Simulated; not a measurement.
**Alloy of CdS and CdSe (24 of 48 S sites exchanged), 96 atoms**

Aim: relax the alloy cell and compare the gap by PBEsol and r²SCAN.

Program: an electronic-structure code, PAW, plane waves. These are calculated values, not measurements.

## Step 1: The starting cell

96 atoms (48 Cd, 24 Se, 24 S); a = 12.639 Å, b = 14.594 Å, c = 13.731 Å, α = 90.00°, β = 90.00°, γ = 90.00°. All atoms were shaken off their sites by about 0.02 Å along each axis.

Plan of the steps: (2) PBEsol cell relaxation at the single k point (¼, ¼, ¼), on 1 × NVIDIA GB200 with 8 threads of Arm Neoverse-V2; (3) r²SCAN single point at the single k point (¼, ¼, ¼), on 1 × NVIDIA GB200 with 8 threads of Arm Neoverse-V2.

## Step 2: PBEsol relaxation of the cell and the positions

The input, in.yaml:

```yaml
crystal:
  lattice:
    - [12.638589, 0.000000, 0.000000]
    - [0.000000, 14.593785, 0.000000]
    - [0.000000, 0.000000, 13.731396]
  atoms:
    - { symbol: Cd, position: [0.167506, 0.086153, 0.253054] }
    - { symbol: Cd, position: [0.165935, 0.082501, 0.751709] }
    - { symbol: Cd, position: [0.998694, 0.332004, 0.250516] }
    - { symbol: Cd, position: [0.998791, 0.334249, 0.749987] }
    - { symbol: Cd, position: [0.500287, 0.083594, 0.250050] }
    - { symbol: Cd, position: [0.502414, 0.084165, 0.749120] }
    - { symbol: Cd, position: [0.333518, 0.333656, 0.248931] }
    - { symbol: Cd, position: [0.333880, 0.333830, 0.751207] }
    - { symbol: Cd, position: [0.167041, 0.583191, 0.250836] }
    - { symbol: Cd, position: [0.162964, 0.584801, 0.751796] }
    - { symbol: Cd, position: [0.999397, 0.832990, 0.249163] }
    - { symbol: Cd, position: [0.999608, 0.833737, 0.749526] }
    - { symbol: Cd, position: [0.834885, 0.084078, 0.248731] }
    - { symbol: Cd, position: [0.835805, 0.084658, 0.750590] }
    - { symbol: Cd, position: [0.666273, 0.335257, 0.251978] }
    - { symbol: Cd, position: [0.663852, 0.335032, 0.749140] }
    - { symbol: Cd, position: [0.501705, 0.583160, 0.247441] }
    - { symbol: Cd, position: [0.499930, 0.580835, 0.749490] }
    - { symbol: Cd, position: [0.332544, 0.832752, 0.248986] }
    - { symbol: Cd, position: [0.332949, 0.833190, 0.749812] }
    - { symbol: Cd, position: [0.834431, 0.580646, 0.251587] }
    - { symbol: Cd, position: [0.832736, 0.585938, 0.750414] }
    - { symbol: Cd, position: [0.669736, 0.835466, 0.249959] }
    - { symbol: Cd, position: [0.663405, 0.832089, 0.750296] }
    - { symbol: Cd, position: [0.999495, 0.169582, 0.498156] }
    - { symbol: Cd, position: [0.999361, 0.165331, 0.997724] }
    - { symbol: Cd, position: [0.333775, 0.166504, 0.500197] }
    - { symbol: Cd, position: [0.333036, 0.166085, 0.000930] }
    - { symbol: Cd, position: [0.165162, 0.417715, 0.498182] }
    - { symbol: Cd, position: [0.167118, 0.418616, 0.997723] }
    - { symbol: Cd, position: [0.001498, 0.662571, 0.500521] }
    - { symbol: Cd, position: [0.001340, 0.667606, 0.999793] }
    - { symbol: Cd, position: [0.667031, 0.166638, 0.500665] }
    - { symbol: Cd, position: [0.666119, 0.166779, 0.999419] }
    - { symbol: Cd, position: [0.498456, 0.418207, 0.500961] }
    - { symbol: Cd, position: [0.499831, 0.415210, 0.999377] }
    - { symbol: Cd, position: [0.336781, 0.667761, 0.498869] }
    - { symbol: Cd, position: [0.328062, 0.667440, 0.998756] }
    - { symbol: Cd, position: [0.165563, 0.916617, 0.498259] }
    - { symbol: Cd, position: [0.164870, 0.917973, 0.999897] }
    - { symbol: Cd, position: [0.832230, 0.415308, 0.499392] }
    - { symbol: Cd, position: [0.833108, 0.416740, 0.999918] }
    - { symbol: Cd, position: [0.666491, 0.667593, 0.501788] }
    - { symbol: Cd, position: [0.666011, 0.668040, 0.999639] }
    - { symbol: Cd, position: [0.500327, 0.917293, 0.501985] }
    - { symbol: Cd, position: [0.498748, 0.917083, 0.999470] }
    - { symbol: Cd, position: [0.833499, 0.915949, 0.501616] }
    - { symbol: Cd, position: [0.832712, 0.916194, 0.000333] }
    - { symbol: Se, position: [0.999100, 0.164598, 0.189708] }
    - { symbol: Se, position: [0.001046, 0.165572, 0.688620] }
    - { symbol: Se, position: [0.165714, 0.415344, 0.187306] }
    - { symbol: Se, position: [0.167471, 0.417142, 0.686987] }
    - { symbol: Se, position: [0.666734, 0.166569, 0.187917] }
    - { symbol: Se, position: [0.667879, 0.169313, 0.689573] }
    - { symbol: Se, position: [0.333156, 0.667635, 0.187173] }
    - { symbol: Se, position: [0.334769, 0.666637, 0.686324] }
    - { symbol: Se, position: [0.166702, 0.916317, 0.688295] }
    - { symbol: Se, position: [0.835157, 0.417250, 0.688653] }
    - { symbol: Se, position: [0.500637, 0.916654, 0.187129] }
    - { symbol: Se, position: [0.835819, 0.915882, 0.186671] }
    - { symbol: Se, position: [0.831710, 0.917186, 0.688072] }
    - { symbol: Se, position: [0.169026, 0.082905, 0.937657] }
    - { symbol: Se, position: [0.498081, 0.084702, 0.439739] }
    - { symbol: Se, position: [0.498839, 0.083518, 0.936952] }
    - { symbol: Se, position: [0.330715, 0.334602, 0.436560] }
    - { symbol: Se, position: [0.333372, 0.333131, 0.935694] }
    - { symbol: Se, position: [0.999434, 0.833932, 0.938389] }
    - { symbol: Se, position: [0.498871, 0.581810, 0.437605] }
    - { symbol: Se, position: [0.500247, 0.581309, 0.937284] }
    - { symbol: Se, position: [0.332824, 0.833335, 0.438810] }
    - { symbol: Se, position: [0.834744, 0.582438, 0.437168] }
    - { symbol: Se, position: [0.832855, 0.585756, 0.938764] }
    - { symbol: S, position: [0.334782, 0.166854, 0.189152] }
    - { symbol: S, position: [0.333775, 0.167009, 0.688874] }
    - { symbol: S, position: [0.001534, 0.668333, 0.191017] }
    - { symbol: S, position: [0.000119, 0.665887, 0.688263] }
    - { symbol: S, position: [0.498949, 0.414982, 0.187900] }
    - { symbol: S, position: [0.499269, 0.416176, 0.688464] }
    - { symbol: S, position: [0.168876, 0.918144, 0.190277] }
    - { symbol: S, position: [0.835529, 0.415691, 0.186184] }
    - { symbol: S, position: [0.667351, 0.666714, 0.187766] }
    - { symbol: S, position: [0.668561, 0.666182, 0.687050] }
    - { symbol: S, position: [0.502373, 0.914657, 0.685367] }
    - { symbol: S, position: [0.166830, 0.082149, 0.436611] }
    - { symbol: S, position: [0.001450, 0.332752, 0.439021] }
    - { symbol: S, position: [0.997295, 0.333125, 0.936806] }
    - { symbol: S, position: [0.166474, 0.583340, 0.438811] }
    - { symbol: S, position: [0.167712, 0.583204, 0.938932] }
    - { symbol: S, position: [0.996669, 0.833310, 0.437597] }
    - { symbol: S, position: [0.836134, 0.083760, 0.436516] }
    - { symbol: S, position: [0.836454, 0.081417, 0.937739] }
    - { symbol: S, position: [0.664653, 0.329776, 0.437186] }
    - { symbol: S, position: [0.667598, 0.333872, 0.938237] }
    - { symbol: S, position: [0.332255, 0.830572, 0.940592] }
    - { symbol: S, position: [0.666612, 0.834989, 0.438554] }
    - { symbol: S, position: [0.664180, 0.830908, 0.936956] }
  symmetry: { detect: false }
kpoints:
  mp_grid: { grid: [1, 1, 1], shift: [0.25, 0.25, 0.25] }
hamiltonian:
  xc: pbesol
scf:
  occupations: { method: fermi_dirac, width: 0.01 }
relax:
  f_tol: 0.03
  max_steps: 80
  escape_saddle: false
  adjacent_minimum: "off"
  cell: { fix: [alpha, beta, gamma] }
output:
  forces: true
  eigenvalues: true
  populations: true
```

On the command line:

```sh
dft run in.yaml --threads 8 --pin off --max-ram 118750MiB --runs-dir r --events-out ev --progress --plain --backend cuda --devices 0, --max-vram 170GiB
```

From the report of the run (the log itself wasn't saved):

```
                           item             value
                    plane waves             49395
                       k points                 1
                          bands               893
                      electrons              1488
SCF iterations of the last step                 5
               free energy (eV)      -544310.9509
        E at zero smearing (eV)      -544310.9509
              Fermi energy (eV)             7.936
           largest force (eV/Å)  0.012 on atom 96
                 pressure (GPa)              0.01
```

Run time: 8.5 s. Hardware: 1 × NVIDIA GB200 with 8 threads of Arm Neoverse-V2, shared host; peak host memory 2.5 GiB.

Step by step (solves on a freshly chosen basis count as rows, and their energies jump a little):

```
accepted step  energy change (eV)  largest force component (eV/Å)  SCF cycles  pressure (GPa)
            1               0.000                           0.778           9            0.20
            2              -1.375                           0.135           7           -0.22
            3              -1.455                           0.011           7            0.01
            4              -1.455                           0.011           5            0.01
```

Largest shifts, less the median shift:

```
atom  shift (Å)      dx      dy      dz
Cd23      0.181  -0.066  -0.139   0.095
Cd37      0.146  -0.115  -0.089  -0.005
Cd35      0.145   0.109  -0.090   0.035
Cd31      0.135   0.025   0.132   0.014
 Cd6      0.134  -0.093  -0.057  -0.078
Cd21      0.120  -0.002   0.069  -0.097
Cd40      0.119   0.085  -0.049   0.066
Cd46      0.114   0.004  -0.098  -0.058
```

|  | before | after | change |
| --- | --- | --- | --- |
| a (Å) | 12.639 | 12.632 | -0.05 % |
| b (Å) | 14.594 | 14.586 | -0.06 % |
| c (Å) | 13.731 | 13.731 | -0.01 % |
| volume (Å³/atom) | 26.382 | 26.352 | -0.12 % |

Bonds in the relaxed cell, counted within a distance cut:

```
 pair  count  mean (Å)  spread (Å)  least   most
 Cd–S     96     2.529       0.005  2.517  2.544
Cd–Se     96     2.628       0.007  2.610  2.644
```

Spacing of the frontier levels at the single k point (¼, ¼, ¼): 1.76 eV (7.058 to 8.815 eV).

## Step 3: Single point with r²SCAN

The input, in.yaml:

```yaml
crystal:
  lattice:
    - [12.631827, 0.000000, 0.000000]
    - [0.000000, 14.585698, 0.000000]
    - [0.000000, 0.000000, 13.730547]
  atoms:
    - { symbol: Cd, position: [0.171178, 0.082004, 0.250692] }
    - { symbol: Cd, position: [0.171463, 0.087168, 0.749351] }
    - { symbol: Cd, position: [0.993453, 0.336635, 0.251984] }
    - { symbol: Cd, position: [0.997590, 0.334796, 0.756452] }
    - { symbol: Cd, position: [0.497191, 0.084982, 0.248373] }
    - { symbol: Cd, position: [0.495340, 0.080311, 0.743252] }
    - { symbol: Cd, position: [0.338707, 0.331622, 0.247182] }
    - { symbol: Cd, position: [0.339147, 0.330804, 0.745396] }
    - { symbol: Cd, position: [0.162561, 0.584400, 0.254612] }
    - { symbol: Cd, position: [0.160040, 0.585519, 0.753185] }
    - { symbol: Cd, position: [0.005399, 0.831351, 0.250725] }
    - { symbol: Cd, position: [0.001592, 0.829958, 0.749556] }
    - { symbol: Cd, position: [0.831607, 0.081624, 0.254982] }
    - { symbol: Cd, position: [0.833910, 0.081634, 0.753345] }
    - { symbol: Cd, position: [0.668606, 0.340137, 0.252300] }
    - { symbol: Cd, position: [0.663369, 0.335590, 0.756269] }
    - { symbol: Cd, position: [0.503917, 0.580486, 0.245524] }
    - { symbol: Cd, position: [0.505968, 0.578389, 0.746339] }
    - { symbol: Cd, position: [0.329393, 0.834270, 0.247460] }
    - { symbol: Cd, position: [0.337349, 0.834513, 0.752352] }
    - { symbol: Cd, position: [0.834518, 0.585481, 0.244314] }
    - { symbol: Cd, position: [0.833557, 0.591621, 0.747111] }
    - { symbol: Cd, position: [0.664753, 0.826043, 0.256737] }
    - { symbol: Cd, position: [0.661295, 0.830320, 0.752449] }
    - { symbol: Cd, position: [0.999992, 0.167808, 0.492606] }
    - { symbol: Cd, position: [0.994346, 0.168823, 0.997846] }
    - { symbol: Cd, position: [0.327181, 0.163604, 0.501506] }
    - { symbol: Cd, position: [0.334550, 0.167564, 0.006401] }
    - { symbol: Cd, position: [0.159004, 0.418993, 0.495802] }
    - { symbol: Cd, position: [0.161221, 0.418952, 0.995719] }
    - { symbol: Cd, position: [0.003721, 0.671681, 0.501340] }
    - { symbol: Cd, position: [0.004165, 0.664967, 0.006718] }
    - { symbol: Cd, position: [0.672948, 0.169020, 0.495617] }
    - { symbol: Cd, position: [0.669949, 0.167671, 0.995402] }
    - { symbol: Cd, position: [0.507327, 0.412117, 0.503334] }
    - { symbol: Cd, position: [0.506421, 0.414833, 0.004718] }
    - { symbol: Cd, position: [0.327937, 0.661729, 0.498351] }
    - { symbol: Cd, position: [0.327778, 0.666247, 0.992662] }
    - { symbol: Cd, position: [0.161292, 0.920113, 0.494862] }
    - { symbol: Cd, position: [0.171885, 0.914685, 0.004554] }
    - { symbol: Cd, position: [0.833780, 0.413941, 0.497280] }
    - { symbol: Cd, position: [0.832229, 0.413335, 0.002720] }
    - { symbol: Cd, position: [0.667930, 0.671093, 0.504398] }
    - { symbol: Cd, position: [0.668283, 0.673350, 0.004453] }
    - { symbol: Cd, position: [0.504318, 0.912528, 0.504644] }
    - { symbol: Cd, position: [0.499327, 0.910450, 0.995107] }
    - { symbol: Cd, position: [0.834612, 0.916837, 0.493780] }
    - { symbol: Cd, position: [0.827773, 0.920052, 0.997715] }
    - { symbol: Se, position: [0.999774, 0.166748, 0.189329] }
    - { symbol: Se, position: [0.000117, 0.168073, 0.685196] }
    - { symbol: Se, position: [0.166159, 0.416208, 0.187502] }
    - { symbol: Se, position: [0.166767, 0.416603, 0.687768] }
    - { symbol: Se, position: [0.667098, 0.170596, 0.187243] }
    - { symbol: Se, position: [0.666258, 0.167753, 0.687362] }
    - { symbol: Se, position: [0.332154, 0.664848, 0.184756] }
    - { symbol: Se, position: [0.333858, 0.664571, 0.689871] }
    - { symbol: Se, position: [0.168476, 0.917811, 0.686091] }
    - { symbol: Se, position: [0.831014, 0.420265, 0.688518] }
    - { symbol: Se, position: [0.501285, 0.915149, 0.186217] }
    - { symbol: Se, position: [0.832182, 0.912928, 0.189572] }
    - { symbol: Se, position: [0.831230, 0.913492, 0.685976] }
    - { symbol: Se, position: [0.166149, 0.083923, 0.940142] }
    - { symbol: Se, position: [0.500561, 0.082250, 0.439904] }
    - { symbol: Se, position: [0.499705, 0.081530, 0.935205] }
    - { symbol: Se, position: [0.332596, 0.333851, 0.438823] }
    - { symbol: Se, position: [0.334591, 0.335129, 0.937441] }
    - { symbol: Se, position: [0.999849, 0.833457, 0.940652] }
    - { symbol: Se, position: [0.502137, 0.581639, 0.437765] }
    - { symbol: Se, position: [0.502751, 0.583641, 0.937997] }
    - { symbol: Se, position: [0.332123, 0.832639, 0.438388] }
    - { symbol: Se, position: [0.835121, 0.585031, 0.436560] }
    - { symbol: Se, position: [0.834097, 0.583649, 0.939278] }
    - { symbol: S, position: [0.333181, 0.166630, 0.190221] }
    - { symbol: S, position: [0.334173, 0.166764, 0.685628] }
    - { symbol: S, position: [0.001295, 0.667216, 0.190641] }
    - { symbol: S, position: [0.000187, 0.667869, 0.685906] }
    - { symbol: S, position: [0.502480, 0.415650, 0.188761] }
    - { symbol: S, position: [0.502467, 0.414676, 0.687571] }
    - { symbol: S, position: [0.166439, 0.917628, 0.189447] }
    - { symbol: S, position: [0.832154, 0.419894, 0.187834] }
    - { symbol: S, position: [0.667460, 0.665291, 0.188552] }
    - { symbol: S, position: [0.665747, 0.667949, 0.688513] }
    - { symbol: S, position: [0.500556, 0.914671, 0.689338] }
    - { symbol: S, position: [0.164294, 0.084032, 0.435587] }
    - { symbol: S, position: [0.997493, 0.333055, 0.436202] }
    - { symbol: S, position: [0.996840, 0.333720, 0.940460] }
    - { symbol: S, position: [0.162216, 0.583758, 0.438599] }
    - { symbol: S, position: [0.163091, 0.583365, 0.937252] }
    - { symbol: S, position: [0.999756, 0.834240, 0.435878] }
    - { symbol: S, position: [0.835216, 0.082709, 0.438703] }
    - { symbol: S, position: [0.832728, 0.083855, 0.937497] }
    - { symbol: S, position: [0.669854, 0.333004, 0.436484] }
    - { symbol: S, position: [0.668366, 0.332984, 0.940263] }
    - { symbol: S, position: [0.332435, 0.831894, 0.937304] }
    - { symbol: S, position: [0.668263, 0.833444, 0.440562] }
    - { symbol: S, position: [0.666631, 0.834013, 0.936572] }
  symmetry: { detect: false }
kpoints:
  mp_grid: { grid: [1, 1, 1], shift: [0.25, 0.25, 0.25] }
hamiltonian:
  xc: r2scan
scf:
  occupations: { method: fermi_dirac, width: 0.01 }
output:
  forces: true
  eigenvalues: true
  populations: true
  eigenstates: { kpoints: [[0.25, 0.25, 0.25]], e_range: [-6.0, 6.0], localisation: true }
```

On the command line:

```sh
dft run in.yaml --threads 8 --pin off --max-ram 118750MiB --runs-dir r --events-out ev --progress --plain --backend cuda --devices 0, --max-vram 170GiB
```

The log of this run was not kept. Its report gave:

```
                   item             value
            plane waves             64157
               k points                 1
                  bands               893
              electrons              1488
         SCF iterations                 8
       free energy (eV)      -550162.2274
E at zero smearing (eV)      -550162.2274
      Fermi energy (eV)             8.031
   largest force (eV/Å)  0.022 on atom 12
```

Wall time 10 s (1 × NVIDIA GB200 with 8 threads of Arm Neoverse-V2, shared host); peak host memory 6.6 GiB.

Spacing of the frontier levels at the single k point (¼, ¼, ¼): 2.27 eV (6.897 to 9.164 eV).

The states next to the gap (eigenstates.tsv), from the top filled level:

```
level (eV)  spin  filling  atoms sharing it  main element  its share  largest atom
     -0.36  both     2.00              64.8            Se       0.47             –
     -0.31  both     2.00              50.0            Se       0.49             –
     -0.27  both     2.00              59.1            Se       0.51             –
     -0.24  both     2.00              54.4            Se       0.51             –
     -0.22  both     2.00              58.2            Se       0.52             –
     -0.07  both     2.00              62.4            Se       0.50             –
      0.00  both     2.00              63.3            Se       0.48             –
      2.27  both     0.00              95.7            Cd       0.52             –
```

The largest force by r²SCAN is only 0.02 eV/Å (on Cd12), so the positions lie close to this level's own in this cell.

## Step 4: Summary of results

```
             level         time  top filled to lowest empty (eV)
PBEsol, relaxation  8.5 s (GPU)                             1.76
            r²SCAN   10 s (GPU)                             2.27
```

```
     quantity                                                                         value
   relaxation                                              4 recorded steps, 1.45 eV gained
largest shift                                                                 0.18 Å (Cd23)
 relaxed cell  a = 12.632 Å, b = 14.586 Å, c = 13.731 Å, α = 90.00°, β = 90.00°, γ = 90.00°
   mean bonds                                                     Cd–S 2.529, Cd–Se 2.628 Å
```

**Reading.** The relaxation lowers the energy by 1.45 eV; the largest shift is 0.18 Å (Cd23), while the volume changes by -0.1 %. The mean lengths of the listed bonds run from Cd–S 2.53 Å to Cd–Se 2.63 Å. Spin–orbit coupling is left out, which matters for the band edges of the heavier elements here. With one k point the spacing samples only the states that fold onto it, so it can exceed the gap over the zone.
